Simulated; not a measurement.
# H6O3Si2: molecular dynamics, part 2 of 2

Purpose: to follow the molecule's vibrations and see whether its bonds hold. The start is relaxed first. Runs: 166 steps of 0.5 fs under a Nosé-Hoover thermostat at 700 K; 40 steps of 4 fs at constant energy, with velocities drawn for 300 K; 32 steps of 0.5 fs under a Langevin thermostat at 300 K. SMILES of the start: O[Si](O)(O)[SiH3].

RKS B3LYP-D4/STO-3G. Earlier steps stand in the parts before.

## Step 8: Run 2

40 steps of 4 fs at constant energy, with velocities drawn for 300 K, starting from the last frame of an earlier run, with new velocities.

input.yaml reads:

```yaml
crystal:
  periodic: [false, false, false]
  atoms:
    - { symbol: Si, position_ang: [-0.048278, -0.100368, 0.170419] }
    - { symbol: Si, position_ang: [0.037656, -0.11167, 2.401264] }
    - { symbol: H, position_ang: [-0.70474, -1.07218, 3.120568] }
    - { symbol: H, position_ang: [1.445465, -0.202126, 2.744351] }
    - { symbol: H, position_ang: [-0.475173, 1.223501, 3.017921] }
    - { symbol: O, position_ang: [1.386041, 0.261186, -0.640373] }
    - { symbol: H, position_ang: [2.187766, 0.33291, 0.025171] }
    - { symbol: O, position_ang: [-0.890141, 1.115614, -0.526326] }
    - { symbol: H, position_ang: [-0.223187, 1.538513, -1.149369] }
    - { symbol: O, position_ang: [-0.762814, -1.734253, -0.16382] }
    - { symbol: H, position_ang: [-1.479345, -1.720532, 0.48938] }
basis:
  gaussian: { orbitals: STO-3G }
hamiltonian:
  xc: b3lyp
  dispersion: d4
md:
  timestep: 4.0
  n_steps: 40
  ensemble: nve
  temperature: 300.0
  initial_velocities: maxwell_boltzmann
  seed: 936548
```

The run is started by

```sh
$ dft run input.yaml --threads 1 --pin off --max-ram 2048MiB --backend cpu --events-out ev --progress --plain --runs-dir out
```

The program printed:

```text
Warning: RAYON_NUM_THREADS=1 ignored (pool sized by the plan → 1); use --threads N
Engine: dft, aarch64-unknown-linux-gnu
Functional definition: B3LYP
  parameter a0 = 0.2
  parameter ax = 0.72
  parameter ac = 0.81
  exchange = (1 - a0 - ax)*slater_x + ax*b88_x + a0*exact_x
  correlation = (1 - ac)*vwn_rpa_c + ac*lyp_c
541 factors; integrals over basis functions are off by at most 9.1e-6 eV
mean field evaluation 1: about -21720.3879 eV, gradient 3.9e1 eV
mean field evaluation 2: about -21717.4341 eV, gradient 5.1e1 eV
mean field evaluation 4: about -21725.5931 eV, gradient 2.5e0 eV
mean field evaluation 8: about -21725.5924 eV, gradient 2.7e-2 eV
mean field -21725.59236416 eV, -798.4007932476 hartree, gradient 1.5e-5 eV, S^2 0.000000; 0 other end points of the search recorded, 0 dependent functions left out
[... from here on, the SCF cycles and remarks between the steps are left out, and one step in 2 is shown ...]
md step     0: t =     0.00 fs  T =   300.0 K  F+E_penalty+E_count = -21725.99039789 eV  E_kin = 0.349002 eV  conserved = -21725.64139589 eV  (23 SCF iters)
md step     1: t =     4.00 fs  T =   782.3 K  F+E_penalty+E_count = -21725.57611030 eV  E_kin = 0.910038 eV  conserved = -21724.66607247 eV  (26 SCF iters, 9 dispersion substeps)
md step     3: t =    12.00 fs  T = 222128.0 K  F+E_penalty+E_count = -21715.74981656 eV  E_kin = 258.410442 eV  conserved = -21457.33937505 eV  (69 SCF iters, 91 dispersion substeps)
md step     5: t =    20.00 fs  T = 888096394.7 K  F+E_penalty+E_count = -21689.01134227 eV  E_kin = 1033158.051324 eV  conserved = 1011469.04061675 eV  (2034 SCF iters)
md step     7: t =    28.00 fs  T = 888093771.8 K  F+E_penalty+E_count = -21685.66402870 eV  E_kin = 1033154.999983 eV  conserved = 1011469.33658980 eV  (648 SCF iters)
md step     9: t =    36.00 fs  T = 888092098.7 K  F+E_penalty+E_count = -21684.07995884 eV  E_kin = 1033153.053621 eV  conserved = 1011468.97429760 eV  (888 SCF iters)
md step    11: t =    44.00 fs  T = 888090844.2 K  F+E_penalty+E_count = -21682.46252240 eV  E_kin = 1033151.594203 eV  conserved = 1011469.13231584 eV  (1060 SCF iters)
md step    13: t =    52.00 fs  T = 888090464.2 K  F+E_penalty+E_count = -21682.01892081 eV  E_kin = 1033151.152065 eV  conserved = 1011469.13377943 eV  (882 SCF iters)
md step    15: t =    60.00 fs  T = 888090617.5 K  F+E_penalty+E_count = -21681.87894231 eV  E_kin = 1033151.330480 eV  conserved = 1011469.45217285 eV  (918 SCF iters)
md step    17: t =    68.00 fs  T = 888091394.3 K  F+E_penalty+E_count = -21683.06251798 eV  E_kin = 1033152.234157 eV  conserved = 1011469.17227411 eV  (1052 SCF iters)
md step    19: t =    76.00 fs  T = 888091848.8 K  F+E_penalty+E_count = -21683.56381989 eV  E_kin = 1033152.762808 eV  conserved = 1011469.19962299 eV  (571 SCF iters)
md step    21: t =    84.00 fs  T = 888097681.7 K  F+E_penalty+E_count = -21677.87622870 eV  E_kin = 1033159.548497 eV  conserved = 1011481.67290288 eV  (1018 SCF iters)
md step    23: t =    92.00 fs  T = 888095959.3 K  F+E_penalty+E_count = -21676.36511209 eV  E_kin = 1033157.544744 eV  conserved = 1011481.18026737 eV  (652 SCF iters)
md step    25: t =   100.00 fs  T = 888096738.1 K  F+E_penalty+E_count = -21677.39185327 eV  E_kin = 1033158.450752 eV  conserved = 1011481.05953337 eV  (714 SCF iters)
md step    27: t =   108.00 fs  T = 888096126.6 K  F+E_penalty+E_count = -21676.58571106 eV  E_kin = 1033157.739336 eV  conserved = 1011481.15426031 eV  (583 SCF iters)
md step    29: t =   116.00 fs  T = 888095942.4 K  F+E_penalty+E_count = -21676.40728813 eV  E_kin = 1033157.525049 eV  conserved = 1011481.11839631 eV  (617 SCF iters)
md step    31: t =   124.00 fs  T = 888096420.4 K  F+E_penalty+E_count = -21676.95304026 eV  E_kin = 1033158.081127 eV  conserved = 1011481.12872220 eV  (618 SCF iters)
md step    33: t =   132.00 fs  T = 888096995.8 K  F+E_penalty+E_count = -21677.66088953 eV  E_kin = 1033158.750601 eV  conserved = 1011481.09034618 eV  (700 SCF iters)
md step    35: t =   140.00 fs  T = 888096668.1 K  F+E_penalty+E_count = -21677.25014761 eV  E_kin = 1033158.369312 eV  conserved = 1011481.11979992 eV  (493 SCF iters)
md step    37: t =   148.00 fs  T = 888096454.5 K  F+E_penalty+E_count = -21677.01571767 eV  E_kin = 1033158.120861 eV  conserved = 1011481.10577811 eV  (607 SCF iters)
md step    39: t =   156.00 fs  T = 888096310.2 K  F+E_penalty+E_count = -21676.92632316 eV  E_kin = 1033157.952974 eV  conserved = 1011481.02728564 eV  (521 SCF iters)
[... 3 lines left out ...]
mean field -21676.57418938 eV, -796.5994085500 hartree, gradient 1.9e-10 eV, S^2 0.000000; 0 other end points of the search recorded, 0 dependent functions left out
[... 7 lines left out ...]
[...]
Error: SIGTERM received: run cancelled behind 2160 evaluations of the mean field
```

Run time: 18 min. Hardware: 1 thread of Arm Neoverse V2, shared host.

## Step 9: What the atoms did

The run was stopped at its time limit after 39 steps, short of the number asked for. What follows covers the steps that were done.

The trajectory, every 3 steps (energies from step 0):

```
time (fs)      T (K)  potential energy change (meV/atom)  total energy change (meV/atom)
      0.0        300                                 0.0                            0.00
     12.0     222128                               931.0                        24391.09
     24.0  888094909                              3529.5                     93926799.82
     36.0  888092099                              3810.0                     93926783.24
     48.0  888090546                              4001.7                     93926810.68
     60.0  888090618                              4010.1                     93926826.69
     72.0  888091524                              3933.5                     93926845.85
     84.0  888097682                              4374.0                     93927937.66
     96.0  888096474                              4448.5                     93927884.41
    108.0  888096127                              4491.3                     93927890.51
    120.0  888096094                              4491.5                     93927887.25
    132.0  888096996                              4393.6                     93927884.70
    144.0  888096468                              4454.6                     93927889.90
    156.0  888096310                              4460.4                     93927878.97
```

time (fs), T (K) and a bar:
```
      0.0        300 
      8.0      49632 
     12.0     222128 
     20.0  888096395 ##############################
     28.0  888093772 ##############################
     32.0  888092897 ##############################
     40.0  888091369 ##############################
     48.0  888090546 ##############################
     56.0  888090493 ##############################
     60.0  888090618 ##############################
     68.0  888091394 ##############################
     76.0  888091849 ##############################
     80.0  888092833 ##############################
     88.0  888095988 ##############################
     96.0  888096474 ##############################
    100.0  888096738 ##############################
    108.0  888096127 ##############################
    116.0  888095942 ##############################
    124.0  888096420 ##############################
    128.0  888096721 ##############################
    136.0  888096968 ##############################
    144.0  888096468 ##############################
    148.0  888096455 ##############################
    156.0  888096310 ##############################
```

Bonds that form or break, judged by distance (formed within 1.15 times the sum of covalent radii and held on average over 12 fs, broken when stretched by half; pairs already stretched at the start don't count as bonds):

```
time (fs)     bond   event
     12.0  O10–H11  breaks
     20.0   Si1–O6  breaks
     20.0   Si1–O8  breaks
     20.0    O6–H7  breaks
     20.0    O8–H9  breaks
     36.0  Si1–O10  breaks
     84.0   Si2–H5  breaks
    152.0   Si1–H3   forms
```

Reading of run 2. The run blows up, reaching 888097682 K, so it describes no real motion.

## Step 10: Run 3

32 steps of 0.5 fs under a Langevin thermostat at 300 K, starting from the last frame of an earlier run, with new velocities.

input.yaml, as its differences from that of step 8:

```diff
@@ -20,7 +20,8 @@
 md:
-  timestep: 4.0
-  n_steps: 40
-  ensemble: nve
+  timestep: 0.5
+  n_steps: 32
+  ensemble: nvt_langevin
   temperature: 300.0
   initial_velocities: maxwell_boltzmann
-  seed: 936548
+  seed: 775548
+  friction: 0.01
```

The run is started by

```sh
$ dft run input.yaml --threads 1 --pin off --max-ram 2048MiB --backend cpu --events-out ev --progress --plain --runs-dir out
```

The program printed, shortened:

```text
Warning: RAYON_NUM_THREADS=1 ignored (pool sized by the plan → 1); use --threads N
[...]
Functional definition: B3LYP
[...]
541 factors; integrals over basis functions are off by at most 9.1e-6 eV
[...]
mean field -21725.59236416 eV, -798.4007932476 hartree, gradient 1.5e-5 eV, S^2 0.000000; 0 other end points of the search recorded, 0 dependent functions left out
[...]
reference -21725.59255949 eV, -798.4008004256 hartree; 29, 29 occupied and 10, 10 virtual orbitals, 541 factors
md step     0: t =     0.00 fs  T =   272.7 K  F+E_penalty+E_count = -21725.99039789 eV  E_kin = 0.387780 eV  (23 SCF iters)
[...]
md step     8: t =     4.00 fs  T =   363.3 K  F+E_penalty+E_count = -21726.12210842 eV  E_kin = 0.516581 eV  (26 SCF iters, 3 dispersion substeps)
[...]
md step    16: t =     8.00 fs  T =   485.4 K  F+E_penalty+E_count = -21726.31714698 eV  E_kin = 0.690163 eV  (26 SCF iters, 3 dispersion substeps)
[...]
Atom 1 at     0.042624    -0.068806     2.439643 Å, force     1.973476    -2.368934     0.110412 eV/Å
Atom 2 at    -0.765270    -1.222328     2.811288 Å, force     0.040211     0.392822     0.400161 eV/Å
Atom 3 at     1.427603    -0.304342     2.970085 Å, force    -1.172751     0.179628    -0.500842 eV/Å
Atom 4 at    -0.405061     1.109229     2.984981 Å, force    -0.891249     1.713664     0.880682 eV/Å
Atom 5 at     1.419284     0.304214    -0.681365 Å, force    -1.066890    -1.226789     0.639663 eV/Å
Atom 6 at     2.081275     0.475978     0.074728 Å, force     0.418316     0.015079     0.119957 eV/Å
Atom 7 at    -0.959012     1.141932    -0.619735 Å, force     0.497142    -1.592416     1.191360 eV/Å
Atom 8 at    -0.140383     1.449681    -1.156649 Å, force     0.024842     0.345550    -0.244537 eV/Å
Atom 9 at    -0.758153    -1.611359    -0.219988 Å, force    -0.517084    -1.946112    -0.941145 eV/Å
Atom 10 at    -1.427896    -1.797059     0.521144 Å, force    -0.058233    -0.217345     0.027394 eV/Å
Dipole moment:     0.195411    -0.082674     0.529351 e Å
```

Wall time 80 s (1 thread of Arm Neoverse V2, shared host); peak memory 0.11 GiB.

## Step 11: What the atoms did

The trajectory, every 2 steps (energies from step 0):

```
time (fs)  T (K)  potential energy change (meV/atom)
      0.0    273                                 0.0
      1.0    348                               -10.9
      2.0    436                               -25.0
      3.0    441                               -24.7
      4.0    363                               -12.0
      5.0    314                                -5.7
      6.0    420                               -18.7
      7.0    522                               -33.8
      8.0    485                               -29.7
      9.0    380                               -15.2
     10.0    331                                -8.4
     11.0    328                                -6.0
     12.0    276                                -1.5
     13.0    276                                 0.3
     14.0    324                                -4.9
     15.0    360                               -12.2
     16.0    330                               -11.2
```

time (fs), T (K) and a bar:
```
      0.0        273 #
      0.5        299 ####
      1.5        403 ################
      2.0        436 ####################
      3.0        441 #####################
      3.5        400 ################
      4.0        363 ###########
      5.0        314 ######
      5.5        350 ##########
      6.5        497 ###########################
      7.0        522 ##############################
      7.5        499 ###########################
      8.5        436 ####################
      9.0        380 #############
      9.5        334 ########
     10.5        332 ########
     11.0        328 #######
     12.0        276 #
     12.5        265 
     13.0        276 #
     14.0        324 #######
     14.5        352 ##########
     15.5        359 ###########
     16.0        330 ########
```

## Step 12: Frames from the trajectory

Extended XYZ, with forces in eV/Å:

```xyz
11
time_fs=2.0 T=436 dE=-0.2749
Si   -0.049   -0.112    0.176   -0.303   -2.732    0.597
Si    0.034   -0.105    2.404    1.544    1.225    1.184
H    -0.715   -1.117    3.074   -0.110   -0.547    0.057
H     1.489   -0.200    2.742   -1.176   -0.090   -0.007
H    -0.436    1.149    2.969    0.119   -0.124   -0.102
O     1.388    0.272   -0.645    1.876   -0.255    0.345
H     2.192    0.377    0.021   -1.177   -0.408   -0.693
O    -0.892    1.111   -0.533   -1.715    1.430   -0.824
H    -0.178    1.510   -1.145   -0.049    0.051   -0.045
O    -0.762   -1.722   -0.162    1.472    1.353   -1.040
H    -1.511   -1.772    0.516   -0.482    0.100    0.529
11
time_fs=4.0 T=363 dE=-0.1317
Si   -0.049   -0.126    0.181   -0.170   -1.442    0.333
Si    0.033   -0.097    2.407    2.232   -2.320    0.075
H    -0.728   -1.175    3.028    0.292    0.184   -0.157
H     1.485   -0.201    2.744   -1.132   -0.095    0.021
H    -0.396    1.072    2.921   -1.019    2.647    1.244
O     1.395    0.281   -0.648   -0.262   -0.683   -0.825
H     2.152    0.415   -0.005    0.551   -0.154    0.722
O    -0.897    1.112   -0.544   -0.788    1.229   -1.008
H    -0.143    1.492   -1.151   -0.606   -0.185    0.378
O    -0.758   -1.705   -0.162   -1.073    0.213    0.777
H    -1.557   -1.817    0.567    1.976    0.604   -1.558
11
time_fs=6.0 T=420 dE=-0.2062
Si   -0.051   -0.144    0.188   -0.093   -0.034   -0.133
Si    0.034   -0.091    2.411    1.027   -2.516   -0.123
H    -0.732   -1.213    2.980    0.417    0.555   -0.140
H     1.434   -0.206    2.752   -0.059   -0.167    0.264
H    -0.392    1.084    2.923   -1.044    2.460    1.219
O     1.401    0.290   -0.652   -1.650   -1.087   -1.463
H     2.128    0.443   -0.012    1.545    0.088    1.588
O    -0.906    1.115   -0.558   -0.569    0.365   -0.351
H    -0.133    1.468   -1.141   -0.310    0.083    0.052
O    -0.758   -1.686   -0.162   -0.765   -0.381    0.166
H    -1.532   -1.838    0.555    1.500    0.634   -1.079
11
time_fs=8.0 T=485 dE=-0.3267
Si   -0.053   -0.160    0.194   -0.116    1.132   -0.567
Si    0.035   -0.089    2.415   -0.950    0.615    0.668
H    -0.723   -1.225    2.927    0.168    0.383    0.131
H     1.386   -0.219    2.775    1.082   -0.249    0.519
H    -0.419    1.186    2.973   -0.029   -0.538   -0.072
O     1.403    0.295   -0.659    0.073   -0.765    0.226
H     2.156    0.474    0.020   -0.393   -0.314   -0.050
O    -0.918    1.121   -0.573   -0.405   -0.480    0.313
H    -0.125    1.447   -1.131    0.035    0.360   -0.289
O    -0.762   -1.668   -0.163    2.083    0.006   -2.626
H    -1.462   -1.833    0.498   -1.549   -0.148    1.746
11
time_fs=10.0 T=331 dE=-0.0922
Si   -0.056   -0.175    0.199    0.121    2.540   -0.838
Si    0.037   -0.088    2.421   -1.085    2.492    1.229
H    -0.718   -1.225    2.882   -0.146    0.067    0.400
H     1.383   -0.247    2.815    0.869   -0.190    0.421
H    -0.443    1.276    3.023    0.559   -2.263   -0.836
O     1.406    0.298   -0.666    0.851   -0.614    1.276
H     2.164    0.493    0.054   -1.325   -0.531   -0.998
O    -0.930    1.128   -0.587    0.277   -0.856    0.419
H    -0.112    1.437   -1.135   -0.269    0.297   -0.107
O    -0.761   -1.647   -0.171    1.676   -0.649   -2.676
H    -1.449   -1.829    0.496   -1.527   -0.293    1.710
11
time_fs=12.0 T=276 dE=-0.0166
Si   -0.057   -0.185    0.203    0.493    3.956   -1.070
Si    0.038   -0.084    2.426    0.038    2.715    1.526
H    -0.713   -1.226    2.843   -0.386   -0.128    0.571
H     1.406   -0.278    2.873   -0.152   -0.002    0.025
H    -0.446    1.299    3.039    0.627   -2.552   -0.959
O     1.411    0.301   -0.672   -0.502   -1.031    0.607
H     2.119    0.488    0.051   -0.138   -0.186   -0.097
O    -0.942    1.135   -0.599    0.910   -1.094    0.470
H    -0.103    1.432   -1.142   -0.611    0.214    0.093
O    -0.757   -1.629   -0.185   -1.497   -2.319   -0.162
H    -1.487   -1.833    0.545    1.219    0.428   -1.004
11
time_fs=14.0 T=324 dE=-0.0541
Si   -0.057   -0.189    0.204    0.768    4.751   -1.401
Si    0.039   -0.076    2.432    1.225    0.983    1.357
H    -0.728   -1.230    2.824   -0.258    0.100    0.519
H     1.435   -0.298    2.926   -1.104    0.179   -0.387
H    -0.428    1.226    3.019    0.188   -1.286   -0.424
O     1.417    0.303   -0.676   -2.010   -1.476   -0.442
H     2.078    0.476    0.044    1.272    0.219    1.168
O    -0.951    1.140   -0.610    0.608   -1.496    0.995
H    -0.121    1.433   -1.144   -0.133    0.381   -0.216
O    -0.755   -1.617   -0.203   -2.184   -2.790    0.416
H    -1.481   -1.821    0.559    1.627    0.435   -1.584
11
time_fs=16.0 T=330 dE=-0.1228
Si   -0.054   -0.187    0.204    0.752    4.705   -1.683
Si    0.043   -0.069    2.440    1.974   -2.369    0.110
H    -0.765   -1.222    2.811    0.040    0.393    0.400
H     1.428   -0.304    2.970   -1.173    0.180   -0.501
H    -0.405    1.109    2.985   -0.891    1.714    0.881
O     1.419    0.304   -0.681   -1.067   -1.227    0.640
H     2.081    0.476    0.075    0.418    0.015    0.120
O    -0.959    1.142   -0.620    0.497   -1.592    1.191
H    -0.140    1.450   -1.157    0.025    0.346   -0.244
O    -0.758   -1.611   -0.220   -0.517   -1.946   -0.941
H    -1.428   -1.797    0.521   -0.058   -0.217    0.027
```

Reading of run 3. Against a set 300 K the second half averages 339 K with a spread of 55 K. No bond forms or breaks.

## Step 13: Results

What follows sums up all 2 parts.

| quantity | value |
| --- | --- |
| relaxation of the start | 17 moves, 0.431 eV lower |
| run 1: length | 166 steps of 0.5 fs |
| run 1: temperature, first and last step | 700 and 782 K |
| run 1: temperature, second half | mean 657 K, from 278 to 1036 K |
| run 1: potential energy, second half | +76 meV/atom from this run's first step |
| run 1: largest change of the conserved energy | 0.99 meV/atom |
| run 1: bonds formed or broken | 0 |
| run 2: length | 39 steps of 4 fs, cut short |
| run 2: temperature, first and last step | 300 and 888096310 K |
| run 2: temperature, second half | mean 888096284 K, from 888092833 to 888097682 K |
| run 2: potential energy, second half | +4433 meV/atom from this run's first step |
| run 2: largest change of the total energy | 93927937.66 meV/atom |
| run 2: bonds formed or broken | 8 |
| run 3: length | 32 steps of 0.5 fs |
| run 3: temperature, first and last step | 273 and 330 K |
| run 3: temperature, second half | mean 339 K, from 265 to 485 K |
| run 3: potential energy, second half | -9 meV/atom from this run's first step |
| run 3: bonds formed or broken | 0 |

In words: Mean temperatures of the second halves: 657 K, none that means anything (unstable run), 339 K. Bonds changed in run 2 (an artefact of the unstable or too long step). 16 fs on 11 atoms is far too short and small for converged averages. The nuclei move classically, without zero-point motion, which matters most for hydrogen. In so small a basis the energies are only a sketch.
